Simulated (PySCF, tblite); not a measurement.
**C₄H₁₀AsOSi radical: geometry, infrared bands and EPR parameters**

What infrared bands and EPR parameters should C₄H₁₀AsOSi radical (`CC[SiH][AsH]CC=O`) show?

Programs: tblite 0.8.0 and PySCF 2.14.0, with density-fitted response routines of our own. Each step states its level of theory. These are calculated values for one molecule in the gas phase, unless marked as measured. Atoms count from 0, in the outputs and in this text.

### 1 The molecule as given

17 atoms, charge 0, multiplicity 2; geometry from: force field or distance geometry start.

Bonds of the start (Å): C0–C1 1.51, C1–Si2 1.89, Si2–As3 2.33, As3–C4 1.98, C4–C5 1.48, C5–O6 1.22, C0–H7 1.12, C0–H8 1.11, C0–H9 1.11, C1–H10 1.11, C1–H11 1.11, Si2–H12 1.47, As3–H13 1.58, C4–H14 1.11, C4–H15 1.10, C5–H16 1.11.

### 2 Optimising the geometry with GFN2-xTB

The job: settings as JSON, then the geometry in Å.

```
{"job": {"kind": "relax", "xc": "GFN2-xTB", "basis": "xTB"}, "charge": 0, "multiplicity": 2}
C     -2.783100     0.627100     0.135400
C     -2.084600    -0.460800    -0.643200
Si    -0.840900    -1.210400     0.561900
As     1.257800    -1.365500    -0.430800
C      2.076600     0.432000    -0.512300
C      3.205200     0.538000     0.437600
O      3.474600    -0.433200     1.117400
H     -3.143000     0.266900     1.129200
H     -2.044000     1.421700     0.364100
H     -3.636600     1.036600    -0.451000
H     -1.602300    -0.073500    -1.562900
H     -2.795000    -1.271200    -0.920800
H     -0.805100    -0.475400     1.838200
H      2.117300    -2.254000     0.545600
H      1.323700     1.224500    -0.309100
H      2.497800     0.525900    -1.524500
H      3.774600     1.483200     0.514300
```

Run with:

```console
$ OMP_NUM_THREADS=1 python probes_run.py task.json out
```

This one command runs all jobs of the session in turn.

Output:

```text
step      E/eV     max force
  0    -590.84498    1.858
  1    -591.00689    1.630
  2    -591.19383    1.343
  3    -591.30589    0.941
  4    -591.37871    0.565
  5    -591.40507    0.457
  6    -591.43305    0.458
  7    -591.45546    0.423
  8    -591.47768    0.352
  9    -591.49098    0.294
 10    -591.49776    0.165
 11    -591.50177    0.168
 12    -591.50508    0.141
 13    -591.50743    0.129
 14    -591.50968    0.123
 15    -591.51239    0.162
 16    -591.51565    0.161
 17    -591.51920    0.153
 18    -591.52275    0.161
 19    -591.52599    0.164
 20    -591.52879    0.135
 21    -591.53116    0.136
 22    -591.53305    0.102
 23    -591.53451    0.101
 24    -591.53576    0.085
 25    -591.53699    0.116
 26    -591.53837    0.110
 27    -591.53998    0.106
 28    -591.54170    0.110
 29    -591.54336    0.110
 30    -591.54501    0.135
 31    -591.54673    0.115
 32    -591.54857    0.143
 33    -591.55059    0.151
 34    -591.55266    0.125
 35    -591.55455    0.132
 36    -591.55610    0.102
 37    -591.55734    0.096
 38    -591.55849    0.099
 39    -591.55964    0.082
 40    -591.56056    0.096
 41    -591.56117    0.077
 42    -591.56161    0.056
 43    -591.56203    0.054
 44    -591.56246    0.061
 45    -591.56282    0.067
 46    -591.56312    0.053
 47    -591.56342    0.058
 48    -591.56380    0.060
 49    -591.56431    0.062
 50    -591.56471    0.059
 51    -591.56506    0.050
 52    -591.56540    0.049
 53    -591.56579    0.068
 54    -591.56627    0.089
 55    -591.56687    0.083
 56    -591.56757    0.065
 57    -591.56828    0.071
 58    -591.56897    0.072
 59    -591.56970    0.069
 60    -591.57059    0.077
 61    -591.57170    0.088
 62    -591.57149    0.324
 63    -591.57338    0.065
 64    -591.57406    0.077
 65    -591.57590    0.092
 66    -591.57669    0.090
 67    -591.57781    0.053
 68    -591.57828    0.049
 69    -591.57894    0.066
 70    -591.57982    0.090
 71    -591.58077    0.159
 72    -591.58155    0.064
 73    -591.58208    0.081
 74    -591.58268    0.071
 75    -591.58342    0.085
 76    -591.58458    0.088
 77    -591.58567    0.075
 78    -591.58620    0.195
 79    -591.58750    0.120
 80    -591.58869    0.112
 81    -591.58279    0.928
 82    -591.59227    0.110
 83    -591.59408    0.069
 84    -591.59606    0.358
 85    -591.59758    0.260
 86    -591.60361    0.356
 87    -591.60862    0.243
 88    -591.59798    1.176
 89    -591.61469    0.267
 90    -591.61852    0.153
 91    -591.62424    0.819
 92    -591.63063    0.377
 93    -591.64458    0.228
 94    -591.65244    0.356
 95    -591.65632    0.314
 96    -591.65990    0.158
 97    -591.66219    0.357
 98    -591.66573    0.105
 99    -591.66671    0.103
100    -591.66775    0.106
101    -591.66874    0.115
102    -591.66974    0.109
103    -591.67085    0.092
104    -591.67228    0.086
105    -591.67421    0.119
106    -591.67645    0.138
107    -591.67844    0.135
108    -591.67998    0.109
109    -591.68148    0.084
110    -591.68344    0.093
111    -591.68567    0.103
112    -591.68746    0.079
113    -591.68831    0.094
114    -591.68865    0.034
115    -591.68881    0.026
116    -591.68900    0.028
117    -591.68913    0.033
118    -591.68932    0.045
119    -591.68948    0.050
120    -591.68961    0.048
121    -591.68971    0.040
122    -591.68979    0.030
123    -591.68986    0.022
124    -591.68994    0.017
125    -591.69003    0.019
126    -591.69014    0.022
127    -591.69026    0.035
128    -591.69041    0.042
129    -591.69061    0.040
130    -591.69087    0.039
131    -591.69115    0.044
132    -591.69144    0.054
133    -591.69171    0.056
134    -591.69196    0.051
135    -591.69221    0.043
136    -591.69248    0.040
137    -591.69276    0.038
138    -591.69308    0.037
139    -591.69344    0.040
140    -591.69383    0.042
141    -591.69430    0.050
142    -591.69491    0.055
143    -591.69573    0.062
144    -591.69673    0.063
145    -591.69764    0.051
146    -591.69780    0.069
147    -591.69846    0.042
148    -591.69872    0.038
149    -591.69909    0.031
150    -591.69925    0.031
151    -591.69947    0.028
152    -591.69967    0.032
153    -591.69989    0.030
154    -591.70011    0.035
155    -591.70037    0.035
156    -591.70066    0.032
157    -591.70099    0.038
158    -591.70139    0.052
159    -591.70198    0.068
160    -591.70272    0.076
161    -591.70352    0.077
162    -591.70403    0.088
163    -591.70496    0.079
164    -591.70574    0.047
165    -591.70627    0.096
166    -591.70674    0.046
167    -591.70707    0.036
168    -591.70727    0.024
169    -591.70739    0.025
170    -591.70747    0.023
171    -591.70754    0.021
172    -591.70761    0.022
173    -591.70771    0.026
174    -591.70785    0.037
175    -591.70805    0.038
176    -591.70831    0.047
177    -591.70867    0.061
178    -591.70916    0.067
179    -591.70985    0.067
180    -591.71072    0.065
181    -591.71189    0.087
182    -591.71304    0.106
183    -591.71497    0.114
184    -591.71720    0.107
185    -591.72033    0.132
186    -591.72220    0.187
187    -591.72427    0.348
188    -591.72734    0.130
189    -591.73231    0.143
190    -591.73866    0.437
191    -591.74454    0.120
192    -591.74707    0.282
193    -591.75007    0.181
194    -591.75025    0.306
195    -591.75647    0.245
196    -591.75829    0.147
197    -591.76048    0.226
198    -591.76166    0.174
199    -591.76324    0.203
200    -591.76365    0.386
201    -591.76628    0.131
202    -591.76784    0.171
203    -591.77057    0.106
204    -591.77282    0.223
205    -591.77456    0.109
206    -591.77616    0.109
207    -591.77717    0.100
208    -591.77848    0.181
209    -591.77966    0.077
210    -591.78089    0.116
211    -591.78194    0.106
212    -591.78285    0.090
213    -591.78352    0.078
214    -591.78392    0.059
215    -591.78406    0.136
216    -591.78445    0.056
217    -591.78470    0.082
218    -591.78496    0.040
219    -591.78519    0.031
220    -591.78533    0.029
221    -591.78551    0.024
222    -591.78566    0.033
223    -591.78587    0.028
224    -591.78607    0.032
225    -591.78620    0.026
226    -591.78626    0.015
227    -591.78629    0.009
```

Along the way: (not every step is listed)

```
step  energy from step 0 (eV)  largest force (eV/Å)
   0                   0.0000                1.8580
   1                  -0.1619                1.6300
   2                  -0.3489                1.3429
   3                  -0.4609                0.9413
   4                  -0.5337                0.5654
   5                  -0.5601                0.4570
   6                  -0.5881                0.4585
   7                  -0.6105                0.4226
   8                  -0.6327                0.3515
  29                  -0.6984                0.1096
  50                  -0.7197                0.0594
  71                  -0.7358                0.1589
  92                  -0.7857                0.3769
 113                  -0.8433                0.0939
 134                  -0.8470                0.0514
 155                  -0.8554                0.0353
 176                  -0.8633                0.0472
 197                  -0.9155                0.2257
 218                  -0.9400                0.0402
 222                  -0.9407                0.0332
 223                  -0.9409                0.0282
 224                  -0.9411                0.0323
 225                  -0.9412                0.0258
 226                  -0.9413                0.0150
 227                  -0.9413                0.0095
```

Close pairs (by a distance rule), those that changed most:

```
   bond  before (Å)  after (Å)  change (Å)
As3–H13       1.575      1.502      -0.073
 C1–Si2       1.887      1.921      +0.034
Si2–As3       2.327      2.360      +0.034
  C0–H7       1.117      1.087      -0.030
  C0–H9       1.114      1.089      -0.025
  C0–H8       1.109      1.087      -0.022
 C4–H14       1.112      1.090      -0.021
 As3–C4       1.977      1.998      +0.021
```

The final coordinates are the input of the step that follows.

### 3 Harmonic vibrations with GFN2-xTB

The job: settings as JSON, then the geometry in Å.

```
{"job": {"kind": "ir", "xc": "GFN2-xTB", "basis": "xTB"}, "charge": 0, "multiplicity": 2}
C     -3.183431     0.240195     0.556325
C     -2.070389    -0.233607    -0.366341
Si    -0.307256     0.245216     0.227075
As     1.217161    -0.760872    -1.268086
C      2.865232     0.169508    -0.628565
C      2.863277    -0.032815     0.827848
O      3.434723    -0.914139     1.414843
H     -3.082037    -0.209900     1.540681
H     -3.147302     1.320345     0.674675
H     -4.161153    -0.027282     0.158817
H     -2.220946     0.193831    -1.362306
H     -2.129018    -1.319983    -0.480598
H     -0.219903     1.726276     0.060870
H      1.414641    -1.994222    -0.433534
H      2.784728     1.220486    -0.907635
H      3.736878    -0.286259    -1.098380
H      2.197798     0.675252     1.373327
```

Output:

```text
mode    cm-1     km/mol
  1      27.4      4.07
  2      44.0      1.26
  3      47.0      0.19
  4      68.4      0.97
  5     109.0      3.38
  6     150.5      0.76
  7     223.5      0.07
  8     235.5      0.91
  9     254.7      0.56
 10     364.0      4.66
 11     432.4     23.72
 12     478.3     21.78
 13     545.2     40.72
 14     591.5     87.80
 15     668.5     14.84
 16     670.0      8.35
 17     676.8     88.05
 18     736.5     78.91
 19     860.3     37.95
 20     891.6      5.45
 21     965.7     16.18
 22    1012.1      5.64
 23    1015.2     12.71
 24    1078.8     13.27
 25    1111.9    112.99
 26    1125.4      5.33
 27    1231.1      1.55
 28    1263.3      0.35
 29    1378.3     11.33
 30    1418.2      2.23
 31    1422.2      3.24
 32    1468.2      0.15
 33    1508.1      2.51
 34    1509.2      3.96
 35    1751.3    472.25
 36    1913.0    586.68
 37    2001.1    396.01
 38    2672.4    133.11
 39    2927.3     33.81
 40    2945.1     25.43
 41    2962.3     26.93
 42    2976.8     23.09
 43    3015.6     48.28
 44    3035.0     40.24
 45    3040.9     16.09
```

Which atoms move in the most intense modes:

```
cm⁻¹  km/mol                                  atoms
 592    87.8                     H12 61 %, H13 16 %
 677    88.0                      C1 36 %, Si2 34 %
 736    78.9  H10 26 %, H11 26 %, C1 16 %, H12 10 %
1112   113.0            H14 48 %, C4 27 %, H15 13 %
1751   472.2                       C5 60 %, O6 38 %
1913   586.7                               H13 98 %
2001   396.0                               H12 97 %
2672   133.1                               H16 94 %
```

### 4 EPR parameters: B3LYP/def2-TZVP-core+pcH-1

The job, as its differences from that of step 3:

```diff
@@ -1,2 +1,2 @@
-{"job": {"kind": "ir", "xc": "GFN2-xTB", "basis": "xTB"}, "charge": 0, "multiplicity": 2}
+{"job": {"kind": "epr", "basis": "pcH-1"}, "charge": 0, "multiplicity": 2}
 C     -3.183431     0.240195     0.556325
```

Level: UKS B3LYP, def2-TZVP-core on As, pcH-1 on C H O Si, non-relativistic, mean-field spin-orbit, GIAO.

Output:

```text
UKS, coarse grid
  cycle   1  E = -2758.88232702  |g| = 1.49e+00
  cycle   2  E = -2757.52701554  |g| = 1.81e+00
  cycle   3  E = -2758.60830580  |g| = 1.08e+00
  cycle   4  E = -2759.06044144  |g| = 2.33e-01
  cycle   5  E = -2759.07791147  |g| = 1.18e-01
  cycle   6  E = -2759.08454682  |g| = 2.57e-02
  cycle   7  E = -2759.08483307  |g| = 9.32e-03
  cycle   8  E = -2759.08486421  |g| = 2.57e-03
  cycle   9  E = -2759.08486623  |g| = 1.29e-03
  cycle  10  E = -2759.08486724  |g| = 7.09e-04
UKS, final grid
  cycle   1  E = -2759.08489855  |g| = 6.21e-04
  cycle   2  E = -2759.08489826  |g| = 9.98e-04
  cycle   3  E = -2759.08489878  |g| = 1.14e-04
  cycle   4  E = -2759.08489879  |g| = 6.56e-05
  cycle   5  E = -2759.08489880  |g| = 1.96e-05
E = -2759.08489880 Eh   <S^2> = 0.7524 (exact 0.7500)
g shifts (ppm)      1          2          3
  rmc          -146       -146       -146
  gc             25         16         37
  oz_so       -7620       1042      10142
  total       -7740        913      10033
hyperfine (MHz)  atom isotope    a_iso     a_fc   dipolar eigenvalues
    0   13C       5.57       5.58     -0.57     -0.54      1.11
    1   13C      21.79      21.73     -4.93     -4.70      9.63
    2  29Si    -487.73    -487.88   -155.69     77.00     78.69
    3  75As     -14.46      -9.48    -49.14    -41.30     90.44
    4   13C      -0.97      -1.09     -1.17     -0.35      1.52
    5   13C      -0.02       0.08     -2.12     -0.72      2.85
    6   17O      -0.10      -0.28     -2.51      0.43      2.08
    7    1H      -0.26      -0.26     -2.72     -1.76      4.48
    8    1H      -0.23      -0.23     -2.06     -1.49      3.55
    9    1H      -1.07      -1.07     -1.38     -0.85      2.23
   10    1H      49.02      49.02     -4.36      0.91      3.45
   11    1H      -2.40      -2.42     -3.92     -1.99      5.91
   12    1H      47.03      46.96     -8.07      0.50      7.58
   13    1H      36.27      36.26     -2.98     -1.06      4.04
   14    1H      -0.52      -0.55     -1.11     -1.00      2.11
   15    1H       6.22       6.21     -1.38     -0.75      2.12
   16    1H      10.53      10.55     -4.74     -2.01      6.74
```

Wall time 5.3 min (1 thread of Arm Neoverse V1, shared host); peak memory 1.5 GiB.

Principal g values 1.99458, 2.00323, 2.01235; g(iso) = 2.00339, against 2.00232 for a free electron.

Mean a(iso) over the nuclei that a row names, and the largest dipolar term of the row (other rows stand at the frozen geometry):

```
    nuclei  isotope  a(iso) (MHz)  a(iso) (G, at g = 2.0023)  largest dipolar term (MHz)
       Si2     29Si        -487.7                     -174.0                      -155.7
       H12       1H          47.0                       16.8                        -8.1
       H13       1H          36.3                       12.9                         4.0
  H10, H11       1H          23.3                        8.3                         5.9
        C1      13C          21.8                        7.8                         9.6
       As3     75As         -14.5                       -5.2                        90.4
       H16       1H          10.5                        3.8                         6.7
        C0      13C           5.6                        2.0                         1.1
  H14, H15       1H           2.8                        1.0                         2.1
        C4      13C          -1.0                       -0.3                         1.5
H7, H8, H9       1H          -0.5                       -0.2                         4.5
        O6      17O          -0.1                        0.0                        -2.5
        C5      13C           0.0                        0.0                         2.8
```

Mulliken spin populations:

C0 0.00; C1 0.01; Si2 0.84; As3 0.10; C4 0.00; C5 0.01; O6 0.00; H7 0.00; H8 0.00; H9 0.00; H10 0.02; H11 0.00; H12 0.01; H13 0.01; H14 0.00; H15 0.00; H16 0.00

In first order the couplings over 0.8 MHz of 1H, 75As give 288 distinct lines over 67.6 G, if the averaged nuclei exchange fast; the same motion can average rows kept apart here too.

Orbitals, density, ELF and potential are computed afterwards from the orbital file.

ELF in a plane through or near 5 of the atoms.

Values, 10 rows by 14 columns:
```
0.00 0.00 0.00 0.00 0.00 0.00 0.00 0.00 0.00 0.00 0.00 0.00 0.00 0.00
0.00 0.00 0.00 0.00 0.00 0.00 0.00 0.00 0.00 0.00 0.00 0.00 0.00 0.00
0.00 0.00 0.00 0.01 0.23 0.34 0.01 0.18 0.04 0.01 0.51 0.05 0.00 0.00
0.00 0.00 0.00 0.09 0.35 0.60 0.12 0.83 0.25 0.24 0.99 0.43 0.00 0.00
0.00 0.00 0.02 0.31 0.59 0.05 0.32 0.15 0.34 0.22 0.94 0.35 0.07 0.00
0.00 0.00 0.64 0.92 0.20 0.62 0.83 0.11 0.91 0.37 0.52 0.99 0.74 0.00
0.00 0.00 0.92 0.98 0.57 0.34 0.33 0.42 0.36 0.69 0.08 0.58 0.13 0.00
0.00 0.00 0.04 0.08 0.28 0.36 0.39 0.30 0.05 0.22 0.04 0.00 0.00 0.00
0.00 0.00 0.00 0.00 0.24 0.79 0.80 0.15 0.00 0.02 0.00 0.00 0.00 0.00
0.00 0.00 0.00 0.00 0.02 0.18 0.16 0.01 0.00 0.00 0.00 0.00 0.00 0.00
```
The map spans 13.5 Å across and 8.5 Å up, centred on the molecule. Atoms in the plane (x, y in Å): C1 (2.0, -0.6), As3 (-1.3, -1.4), C4 (-2.9, -0.2), H8 (3.2, 1.2), H15 (-3.8, -0.8).

log10 of the density (e/Å³) in the same plane.

Ten even steps from ' ' (-4.0) to '@' (2.1):
```
                                                        
                                                        
                ..................                      
            ....::::::::::::::::::......::....          
          ..::::------::::------::::::------::..        
        ..::----======----======------======--::..      
        ..::--====++======++++++==--==++**++==--..      
      ..::--==++++++======++**++++====**##**==--::..    
      ..----++****++====++******++++++******++==::..    
      ::--==++******++++++**%%**************++==--::    
    ..::==++**####****++**********####******++++--::    
    ..::==++**********##****++++**####**++++++==--..    
    ..::==++**++++**##@@##++++++++****++======--::..    
      ..--======++**##@@##++======++++++==--::::..      
      ..::------==++**##**++==----======--::....        
        ....::--====++++++==------------::..            
            ..::--========----::::::::::..              
              ..::----------::..........                
              ....::::::::::..                          
                  ..........                            
```
The map spans 13.5 Å across and 8.5 Å up, centred on the molecule. Atoms in the plane (x, y in Å): C1 (2.0, -0.6), As3 (-1.3, -1.4), C4 (-2.9, -0.2), H8 (3.2, 1.2), H15 (-3.8, -0.8).

On the surface of density 0.002 e/bohr³ the electrostatic potential runs from -1.68 V near O6 to 1.15 V near H14.

The spin density lies nearest to Si2 60 %; As3 13 %; H12 8 %.

### 5 Outcome

| quantity | value |
| --- | --- |
| strongest single infrared mode (GFN2-xTB) | 1913 cm⁻¹, 587 km/mol |
| zero-point energy (GFN2-xTB) | 78.4 kcal/mol |
| g(iso) (B3LYP) | 2.00339 |
| ⟨S²⟩ | 0.752 (exact 0.75) |
| largest a(iso) (averaged by class) | 29Si on Si2, -487.7 MHz |
| potential on the surface of density 0.002 e/bohr³, 1st and 99th percentile | -1.68 V and 1.15 V |

In words: The optimisation took 227 steps and gained 0.941 eV; among the close pairs (by a distance rule), As3–H13 changed most, from 1.575 to 1.502 Å. No mode is imaginary among the 45: a minimum at this level. The strongest single mode, at 1913 cm⁻¹, moves mainly H13. Unscaled tight-binding wavenumbers are off by several per cent, some by more. Its intensities can rank the bands wrongly. Most of the unpaired spin sits on Si2 (0.84 e). The isotropic g lies 1.1 ppt above the free-electron value. The hyperfine terms hold no scalar relativity, which the heavier nuclei need. These values are for one conformer; the search (at its own cheap level) found 2 more, at 0.38, 0.75 kcal/mol, and measured spectra average over such forms.
